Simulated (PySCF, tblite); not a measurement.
# C8H7O2S−: tautomers, part 3 of 4

tblite 0.8.0 and PySCF 2.14.0. Atoms count from 0. Earlier steps stand in the parts before.

### 18 Single point (C8H7O2S−, C=C/C=c1/cc/c(=C(/[O-])O)s1): M06-2X/ma-def2-SVP in diethylether

Geometry: B3LYP/6-31G*.

What the job is given:

```
{"job": {"kind": "sp", "xc": "M06-2X", "basis": "ma-def2-SVP", "grid": 3, "solvent": "diethylether"}, "charge": -1, "multiplicity": 1}
C     -4.133262    -0.270939     0.808080
C     -2.773334    -0.256282     0.831132
C     -1.887096     0.109475    -0.225818
C     -0.500681     0.117734    -0.179214
C      0.396041     0.478516    -1.233829
C      1.738469     0.391964    -0.906746
C      2.005785    -0.032501     0.401542
C      3.245153    -0.227913     1.055776
O      3.447910    -0.603875     2.217153
O      4.351303     0.052013     0.246811
S      0.468400    -0.334107     1.254030
H     -4.693745     0.016486    -0.080559
H     -4.713854    -0.570434     1.676420
H     -2.293995    -0.560028     1.765751
H     -2.334125     0.415103    -1.173522
H      0.022833     0.790941    -2.205397
H      2.545094     0.629634    -1.594551
H      5.091153    -0.135283     0.850493
```

The program printed:

```text
final grid: 228648 points
cycle   1  E = -857.1449088103  dE = -1.348e-03  |g| = 3.039e-02  |ddm| = 1.052e+00
cycle   2  E = -857.1449188307  dE = -1.002e-05  |g| = 3.273e-02  |ddm| = 3.145e-01
cycle   3  E = -857.1451737926  dE = -2.550e-04  |g| = 5.635e-03  |ddm| = 9.230e-02
cycle   4  E = -857.1451822096  dE = -8.417e-06  |g| = 2.084e-03  |ddm| = 2.374e-02
cycle   5  E = -857.1451845791  dE = -2.369e-06  |g| = 1.126e-03  |ddm| = 1.478e-02
cycle   6  E = -857.1451852417  dE = -6.627e-07  |g| = 4.271e-04  |ddm| = 6.287e-03
cycle   7  E = -857.1451853721  dE = -1.304e-07  |g| = 1.533e-04  |ddm| = 3.483e-03
cycle   8  E = -857.1451853905  dE = -1.837e-08  |g| = 6.908e-05  |ddm| = 1.483e-03
cycle   9  E = -857.1451853923  dE = -1.835e-09  |g| = 1.409e-05  |ddm| = 6.277e-04
converged SCF energy = -857.1451853923
```

Run time: 1.9 min. Hardware: 1 thread of Intel Xeon at 2.50GHz, shared host; peak memory 0.99 GiB.

### 19 Single point (C₈H₇O₂S−, C=C/C=c1/cc/c(=C(/[O-])O)s1): M06-2X/ma-def2-SVP in benzonitrile

Geometry: B3LYP/6-31G*.

The job, as its differences from that of step 18:

```diff
@@ -1,2 +1,2 @@
-{"job": {"kind": "sp", "xc": "M06-2X", "basis": "ma-def2-SVP", "grid": 3, "solvent": "diethylether"}, "charge": -1, "multiplicity": 1}
+{"job": {"kind": "sp", "xc": "M06-2X", "basis": "ma-def2-SVP", "grid": 3, "solvent": "benzonitrile"}, "charge": -1, "multiplicity": 1}
 C     -4.133262    -0.270939     0.808080
```

The program printed:

```text
final grid: 228648 points
cycle   1  E = -857.1627606072  dE = -2.673e-03  |g| = 3.898e-02  |ddm| = 1.361e+00
cycle   2  E = -857.1628733336  dE = -1.127e-04  |g| = 3.934e-02  |ddm| = 4.586e-01
cycle   3  E = -857.1632456660  dE = -3.723e-04  |g| = 8.015e-03  |ddm| = 1.133e-01
cycle   4  E = -857.1632667654  dE = -2.110e-05  |g| = 3.299e-03  |ddm| = 3.826e-02
cycle   5  E = -857.1632742221  dE = -7.457e-06  |g| = 1.667e-03  |ddm| = 3.102e-02
cycle   6  E = -857.1632760457  dE = -1.824e-06  |g| = 7.023e-04  |ddm| = 1.023e-02
cycle   7  E = -857.1632765182  dE = -4.725e-07  |g| = 2.536e-04  |ddm| = 7.075e-03
cycle   8  E = -857.1632765755  dE = -5.725e-08  |g| = 1.070e-04  |ddm| = 2.824e-03
cycle   9  E = -857.1632765800  dE = -4.539e-09  |g| = 2.016e-05  |ddm| = 9.665e-04
converged SCF energy = -857.1632765800
```

Run time: 1.7 min. Hardware: 1 thread of Intel Xeon at 2.50GHz, shared host; peak memory 0.99 GiB.

### 20 Tautomers: M06-2X/ma-def2-SVP

This step combines the energies above: geometries from B3LYP/6-31G*, zero-point and thermal terms from GFN2-xTB.

What the job is given:

```
{"job": {"kind": "ta", "tautomers": ["C=CC=c1ccc(=C([O-])O)s1", "C=CC=C1C=CC(C(=O)[O-])S1"], "geom": {"xc": "B3LYP", "basis": "6-31G*", "grid": 1}, "level": {"xc": "M06-2X", "basis": "ma-def2-SVP", "grid": 3, "solvents": ["diethylether", "benzonitrile"]}}, "charge": -1, "multiplicity": 1}
C      3.322651     0.561543    -1.040407
C      2.316710     0.801609    -0.196572
C      1.638493    -0.233026     0.670948
C      0.145002    -0.295712     0.445486
C     -0.520294    -0.848333    -0.623274
C     -1.937348    -0.699371    -0.543837
C     -2.364538    -0.029847     0.574555
C     -3.789520     0.327962     1.030256
O     -4.689598    -0.051705     0.245603
O     -3.845995     0.949193     2.120949
S     -0.993126     0.426712     1.561360
H      3.740536    -0.436926    -1.160483
H      3.761027     1.347534    -1.651091
H      1.912922     1.811277    -0.114736
H      1.835552     0.000771     1.727473
H      2.094785    -1.214787     0.480778
H     -0.005503    -1.344932    -1.444058
H     -2.651885    -1.066131    -1.272559
```

Output (the driver's rows laid out field by field):

```text
tautomers, M06-2X/ma-def2-SVP // B3LYP/6-31G*

row 1
  formula                 C8H7O2S
  charge                  -1
  multiplicity            1
  smiles                  C=CCc1ccc(C(=O)[O-])s1
  kept                    yes
  pieces                  1
  point_group             C1
  electronic              0.0
  enthalpy                0.0
  free_energy             0.0
  solution                diethylether 0.0, benzonitrile 0.0
  share_gas               0.9995
  share_solution          diethylether 1.0, benzonitrile 1.0

row 2
  formula                 C8H7O2S
  charge                  -1
  multiplicity            1
  smiles                  C=C/C=C1/C=C[C@@H](C(=O)[O-])S1
  kept                    yes
  pieces                  1
  point_group             C1
  electronic              32.18
  enthalpy                28.95
  free_energy             32.13
  solution                diethylether 47.85, benzonitrile 51.57
  share_gas               2.349e-06
  share_solution          diethylether 4.14e-09, benzonitrile 9.233e-10

row 3
  formula                 C8H7O2S
  charge                  -1
  multiplicity            1
  smiles                  C=C/C=c1/cc/c(=C(/[O-])O)s1
  kept                    yes
  pieces                  1
  point_group             Cs
  electronic              18.13
  enthalpy                14.39
  free_energy             18.7
  solution                diethylether 61.22, benzonitrile 74.5
  share_gas               0.0005293
  share_solution          diethylether 1.882e-11, benzonitrile 8.875e-14
```

It took 31 min on 1 thread of Intel Xeon at 2.50GHz, shared host; peak memory 0.99 GiB.

Energies above the first form (kJ/mol, gas phase, 298 K for the thermal columns):

```tsv
no.	tautomer	electronic	enthalpy	free energy
form 0	C=CCc1ccc(C(=O)[O-])s1	0.0	0.0	0.0
form 1	C=C/C=C1/C=C[C@@H](C(=O)[O-])S1	32.2	28.9	32.1
form 2	C=C/C=c1/cc/c(=C(/[O-])O)s1	18.1	14.4	18.7
```

Free energies in a continuum (kJ/mol, same sign): benzonitrile: form 0 0.0, form 1 51.6, form 2 74.5; diethylether: form 0 0.0, form 1 47.9, form 2 61.2.

Shares at 298 K in the gas phase: 0: 100 %, 1: 0 %, 2: 0 %.

### 21 Single point (C8H7O2S−): PBE0-D3(BJ)/ma-def2-SVP

Geometry: B3LYP/6-31G*.

The job, as its differences from that of step 20:

```diff
@@ -1,2 +1,2 @@
-{"job": {"kind": "ta", "tautomers": ["C=CC=c1ccc(=C([O-])O)s1", "C=CC=C1C=CC(C(=O)[O-])S1"], "geom": {"xc": "B3LYP", "basis": "6-31G*", "grid": 1}, "level": {"xc": "M06-2X", "basis": "ma-def2-SVP", "grid": 3, "solvents": ["diethylether", "benzonitrile"]}}, "charge": -1, "multiplicity": 1}
+{"job": {"kind": "sp", "xc": "PBE0", "basis": "ma-def2-SVP", "d3": "d3bj", "grid": 2}, "charge": -1, "multiplicity": 1}
 C      3.322651     0.561543    -1.040407
```

The program printed:

```text
coarse grid: 16824 points
cycle   1  E = -856.3034429747  dE =  1.728e+00  |g| = 1.055e+00  |ddm| = 9.756e+00
cycle   2  E = -850.9561297781  dE =  5.347e+00  |g| = 3.284e+00  |ddm| = 8.759e+02
cycle   3  E = -856.3282371793  dE = -5.372e+00  |g| = 8.009e-01  |ddm| = 8.755e+02
cycle   4  E = -856.5231672171  dE = -1.949e-01  |g| = 3.009e-01  |ddm| = 2.547e+00
cycle   5  E = -856.5318459898  dE = -8.679e-03  |g| = 2.443e-01  |ddm| = 1.590e+00
cycle   6  E = -856.5490225493  dE = -1.718e-02  |g| = 5.122e-02  |ddm| = 8.827e-01
cycle   7  E = -856.5494247389  dE = -4.022e-04  |g| = 3.202e-02  |ddm| = 2.899e-01
cycle   8  E = -856.5497086041  dE = -2.839e-04  |g| = 3.951e-03  |ddm| = 1.007e-01
cycle   9  E = -856.5497116454  dE = -3.041e-06  |g| = 2.193e-03  |ddm| = 3.616e-02
final grid: 161432 points
cycle  10  E = -856.6651172757  dE = -1.750e-05  |g| = 1.327e-02  |ddm| = 2.046e-01
cycle  11  E = -856.6650497017  dE =  6.757e-05  |g| = 2.175e-02  |ddm| = 9.075e-02
cycle  12  E = -856.6651570887  dE = -1.074e-04  |g| = 2.246e-03  |ddm| = 7.033e-02
cycle  13  E = -856.6651581824  dE = -1.094e-06  |g| = 6.382e-04  |ddm| = 9.157e-03
cycle  14  E = -856.6651582639  dE = -8.157e-08  |g| = 1.949e-04  |ddm| = 2.521e-03
cycle  15  E = -856.6651582720  dE = -8.123e-09  |g| = 4.307e-05  |ddm| = 5.866e-04
converged SCF energy = -856.6651582720
```

It took 50 s on 1 thread of Intel Xeon at 2.50GHz, shared host; peak memory 0.81 GiB.

### 22 Single point (C8H7O2S−): PBE0-D3(BJ)/ma-def2-SVP in dimethylsulfoxide

Geometry: B3LYP/6-31G*.

The job, as its differences from that of step 21:

```diff
@@ -1,2 +1,2 @@
-{"job": {"kind": "sp", "xc": "PBE0", "basis": "ma-def2-SVP", "d3": "d3bj", "grid": 2}, "charge": -1, "multiplicity": 1}
+{"job": {"kind": "sp", "xc": "PBE0", "basis": "ma-def2-SVP", "d3": "d3bj", "grid": 2, "solvent": "dimethylsulfoxide"}, "charge": -1, "multiplicity": 1}
 C      3.322651     0.561543    -1.040407
```

The program printed:

```text
final grid: 161432 points
cycle   1  E = -856.7635156990  dE = -5.524e-03  |g| = 8.849e-02  |ddm| = 2.643e+00
cycle   2  E = -856.7598099988  dE =  3.706e-03  |g| = 1.470e-01  |ddm| = 7.089e-01
cycle   3  E = -856.7656514862  dE = -5.841e-03  |g| = 1.428e-02  |ddm| = 3.649e-01
cycle   4  E = -856.7656961698  dE = -4.468e-05  |g| = 5.101e-03  |ddm| = 4.581e-02
cycle   5  E = -856.7657014939  dE = -5.324e-06  |g| = 1.956e-03  |ddm| = 1.883e-02
cycle   6  E = -856.7657025300  dE = -1.036e-06  |g| = 5.484e-04  |ddm| = 1.088e-02
cycle   7  E = -856.7657025966  dE = -6.657e-08  |g| = 2.177e-04  |ddm| = 2.631e-03
cycle   8  E = -856.7657026060  dE = -9.393e-09  |g| = 7.530e-05  |ddm| = 5.307e-04
converged SCF energy = -856.7657026060
```

Wall time 57 s (1 thread of Intel Xeon at 2.50GHz, shared host); peak memory 0.98 GiB.

### 23 Single point (C₈H₇O₂S−, C=C/C=C1/C=C[C@@H](C(=O)[O-])S1): PBE0-D3(BJ)/ma-def2-SVP

Geometry: B3LYP/6-31G*.

What the job is given:

```
{"job": {"kind": "sp", "xc": "PBE0", "basis": "ma-def2-SVP", "d3": "d3bj", "grid": 2}, "charge": -1, "multiplicity": 1}
C      3.994177    -0.297600     0.067293
C      2.705592     0.105798     0.082783
C      1.562583    -0.697392    -0.266904
C      0.256693    -0.293367    -0.239722
C     -0.876580    -1.134611    -0.597529
C     -2.081541    -0.533943    -0.536463
C     -2.109087     0.882354    -0.101393
C     -3.182179     1.207154     1.072927
O     -4.260459     0.608670     0.881685
O     -2.805739     2.033996     1.917800
S     -0.340913     1.297982     0.277980
H      4.804632     0.370914     0.343633
H      4.271760    -1.310507    -0.219782
H      2.493816     1.132778     0.384203
H      1.755720    -1.723595    -0.582864
H     -0.722005    -2.176991    -0.867859
H     -3.031394    -1.018718    -0.735035
H     -2.430890     1.534027    -0.925952
```

The program printed:

```text
coarse grid: 16824 points
cycle   1  E = -856.3079380691  dE =  1.655e+00  |g| = 1.039e+00  |ddm| = 1.172e+01
cycle   2  E = -854.8401431534  dE =  1.468e+00  |g| = 2.487e+00  |ddm| = 1.586e+01
cycle   3  E = -856.4574665510  dE = -1.617e+00  |g| = 5.207e-01  |ddm| = 1.465e+01
cycle   4  E = -856.5328290413  dE = -7.536e-02  |g| = 1.717e-01  |ddm| = 2.725e+00
cycle   5  E = -856.5353566577  dE = -2.528e-03  |g| = 1.421e-01  |ddm| = 9.476e-01
cycle   6  E = -856.5397664956  dE = -4.410e-03  |g| = 2.222e-02  |ddm| = 3.641e-01
cycle   7  E = -856.5398272660  dE = -6.077e-05  |g| = 1.373e-02  |ddm| = 1.037e-01
cycle   8  E = -856.5398790154  dE = -5.175e-05  |g| = 3.749e-03  |ddm| = 5.339e-02
cycle   9  E = -856.5398825636  dE = -3.548e-06  |g| = 1.112e-03  |ddm| = 2.048e-02
final grid: 161432 points
cycle  10  E = -856.6550415907  dE = -1.739e-05  |g| = 1.283e-02  |ddm| = 3.415e-01
cycle  11  E = -856.6549814443  dE =  6.015e-05  |g| = 2.092e-02  |ddm| = 9.071e-02
cycle  12  E = -856.6550785805  dE = -9.714e-05  |g| = 1.596e-03  |ddm| = 6.972e-02
cycle  13  E = -856.6550791770  dE = -5.964e-07  |g| = 4.135e-04  |ddm| = 4.305e-03
cycle  14  E = -856.6550792194  dE = -4.242e-08  |g| = 1.629e-04  |ddm| = 1.442e-03
cycle  15  E = -856.6550792251  dE = -5.768e-09  |g| = 5.911e-05  |ddm| = 1.010e-03
converged SCF energy = -856.6550792251
```

Run time: 55 s. Hardware: 1 thread of Intel Xeon at 2.50GHz, shared host; peak memory 0.78 GiB.

### 24 Single point (C8H7O2S−, C=C/C=C1/C=C[C@@H](C(=O)[O-])S1): PBE0-D3(BJ)/ma-def2-SVP in dimethylsulfoxide

Geometry: B3LYP/6-31G*.

The job, as its differences from that of step 23:

```diff
@@ -1,2 +1,2 @@
-{"job": {"kind": "sp", "xc": "PBE0", "basis": "ma-def2-SVP", "d3": "d3bj", "grid": 2}, "charge": -1, "multiplicity": 1}
+{"job": {"kind": "sp", "xc": "PBE0", "basis": "ma-def2-SVP", "d3": "d3bj", "grid": 2, "solvent": "dimethylsulfoxide"}, "charge": -1, "multiplicity": 1}
 C      3.994177    -0.297600     0.067293
```

The program printed:

```text
final grid: 161432 points
cycle   1  E = -856.7461644309  dE = -5.418e-03  |g| = 6.692e-02  |ddm| = 2.101e+00
cycle   2  E = -856.7453014209  dE =  8.630e-04  |g| = 9.317e-02  |ddm| = 5.768e-01
cycle   3  E = -856.7473801199  dE = -2.079e-03  |g| = 1.234e-02  |ddm| = 2.472e-01
cycle   4  E = -856.7474123278  dE = -3.221e-05  |g| = 5.050e-03  |ddm| = 3.644e-02
cycle   5  E = -856.7474173945  dE = -5.067e-06  |g| = 2.758e-03  |ddm| = 1.629e-02
cycle   6  E = -856.7474191028  dE = -1.708e-06  |g| = 8.015e-04  |ddm| = 9.571e-03
cycle   7  E = -856.7474192612  dE = -1.584e-07  |g| = 2.290e-04  |ddm| = 2.699e-03
cycle   8  E = -856.7474192726  dE = -1.136e-08  |g| = 9.996e-05  |ddm| = 1.185e-03
cycle   9  E = -856.7474192752  dE = -2.566e-09  |g| = 2.573e-05  |ddm| = 5.214e-04
converged SCF energy = -856.7474192752
```

Wall time 58 s (1 thread of Intel Xeon at 2.50GHz, shared host); peak memory 0.97 GiB.

### 25 Single point (C₈H₇O₂S−, C=C/C=c1/cc/c(=C(/[O-])O)s1): PBE0-D3(BJ)/ma-def2-SVP

Geometry: B3LYP/6-31G*.

What the job is given:

```
{"job": {"kind": "sp", "xc": "PBE0", "basis": "ma-def2-SVP", "d3": "d3bj", "grid": 2}, "charge": -1, "multiplicity": 1}
C     -4.133262    -0.270939     0.808080
C     -2.773334    -0.256282     0.831132
C     -1.887096     0.109475    -0.225818
C     -0.500681     0.117734    -0.179214
C      0.396041     0.478516    -1.233829
C      1.738469     0.391964    -0.906746
C      2.005785    -0.032501     0.401542
C      3.245153    -0.227913     1.055776
O      3.447910    -0.603875     2.217153
O      4.351303     0.052013     0.246811
S      0.468400    -0.334107     1.254030
H     -4.693745     0.016486    -0.080559
H     -4.713854    -0.570434     1.676420
H     -2.293995    -0.560028     1.765751
H     -2.334125     0.415103    -1.173522
H      0.022833     0.790941    -2.205397
H      2.545094     0.629634    -1.594551
H      5.091153    -0.135283     0.850493
```

The program printed:

```text
coarse grid: 16824 points
cycle   1  E = -856.3511664311  dE =  1.766e+00  |g| = 9.444e-01  |ddm| = 1.240e+01
cycle   2  E = -855.9937786588  dE =  3.574e-01  |g| = 1.644e+00  |ddm| = 9.866e+00
cycle   3  E = -856.5229458693  dE = -5.292e-01  |g| = 3.260e-01  |ddm| = 8.249e+00
cycle   4  E = -856.5455162933  dE = -2.257e-02  |g| = 8.231e-02  |ddm| = 1.250e+00
cycle   5  E = -856.5466753344  dE = -1.159e-03  |g| = 3.346e-02  |ddm| = 3.400e-01
cycle   6  E = -856.5469312319  dE = -2.559e-04  |g| = 1.431e-02  |ddm| = 1.483e-01
cycle   7  E = -856.5469882991  dE = -5.707e-05  |g| = 3.697e-03  |ddm| = 4.879e-02
cycle   8  E = -856.5469920481  dE = -3.749e-06  |g| = 1.113e-03  |ddm| = 2.104e-02
final grid: 161432 points
cycle   9  E = -856.6605634485  dE = -1.065e-05  |g| = 1.408e-02  |ddm| = 3.253e-01
cycle  10  E = -856.6604530254  dE =  1.104e-04  |g| = 2.514e-02  |ddm| = 8.731e-02
cycle  11  E = -856.6606081194  dE = -1.551e-04  |g| = 3.982e-03  |ddm| = 7.375e-02
cycle  12  E = -856.6606120929  dE = -3.974e-06  |g| = 4.922e-04  |ddm| = 1.130e-02
cycle  13  E = -856.6606121395  dE = -4.658e-08  |g| = 1.868e-04  |ddm| = 2.193e-03
cycle  14  E = -856.6606121472  dE = -7.677e-09  |g| = 9.872e-05  |ddm| = 8.362e-04
converged SCF energy = -856.6606121472
```

It took 45 s on 1 thread of Intel Xeon at 2.50GHz, shared host; peak memory 0.78 GiB.

### 26 Single point (C₈H₇O₂S−, C=C/C=c1/cc/c(=C(/[O-])O)s1): PBE0-D3(BJ)/ma-def2-SVP in dimethylsulfoxide

Geometry: B3LYP/6-31G*.

The job, as its differences from that of step 25:

```diff
@@ -1,2 +1,2 @@
-{"job": {"kind": "sp", "xc": "PBE0", "basis": "ma-def2-SVP", "d3": "d3bj", "grid": 2}, "charge": -1, "multiplicity": 1}
+{"job": {"kind": "sp", "xc": "PBE0", "basis": "ma-def2-SVP", "d3": "d3bj", "grid": 2, "solvent": "dimethylsulfoxide"}, "charge": -1, "multiplicity": 1}
 C     -4.133262    -0.270939     0.808080
```

The program printed:

```text
final grid: 161432 points
cycle   1  E = -856.7390350127  dE = -2.539e-03  |g| = 5.407e-02  |ddm| = 1.522e+00
cycle   2  E = -856.7382485095  dE =  7.865e-04  |g| = 8.092e-02  |ddm| = 6.755e-01
cycle   3  E = -856.7398018303  dE = -1.553e-03  |g| = 1.209e-02  |ddm| = 2.270e-01
cycle   4  E = -856.7398324156  dE = -3.059e-05  |g| = 3.457e-03  |ddm| = 4.476e-02
cycle   5  E = -856.7398352042  dE = -2.789e-06  |g| = 1.711e-03  |ddm| = 1.921e-02
cycle   6  E = -856.7398360231  dE = -8.189e-07  |g| = 5.843e-04  |ddm| = 7.522e-03
cycle   7  E = -856.7398361229  dE = -9.986e-08  |g| = 1.889e-04  |ddm| = 2.259e-03
cycle   8  E = -856.7398361338  dE = -1.084e-08  |g| = 7.603e-05  |ddm| = 8.180e-04
cycle   9  E = -856.7398361355  dE = -1.752e-09  |g| = 3.208e-05  |ddm| = 5.854e-04
converged SCF energy = -856.7398361355
```

It took 63 s on 1 thread of Intel Xeon at 2.50GHz, shared host; peak memory 0.98 GiB.

(Part 3 of 4 ends here.)
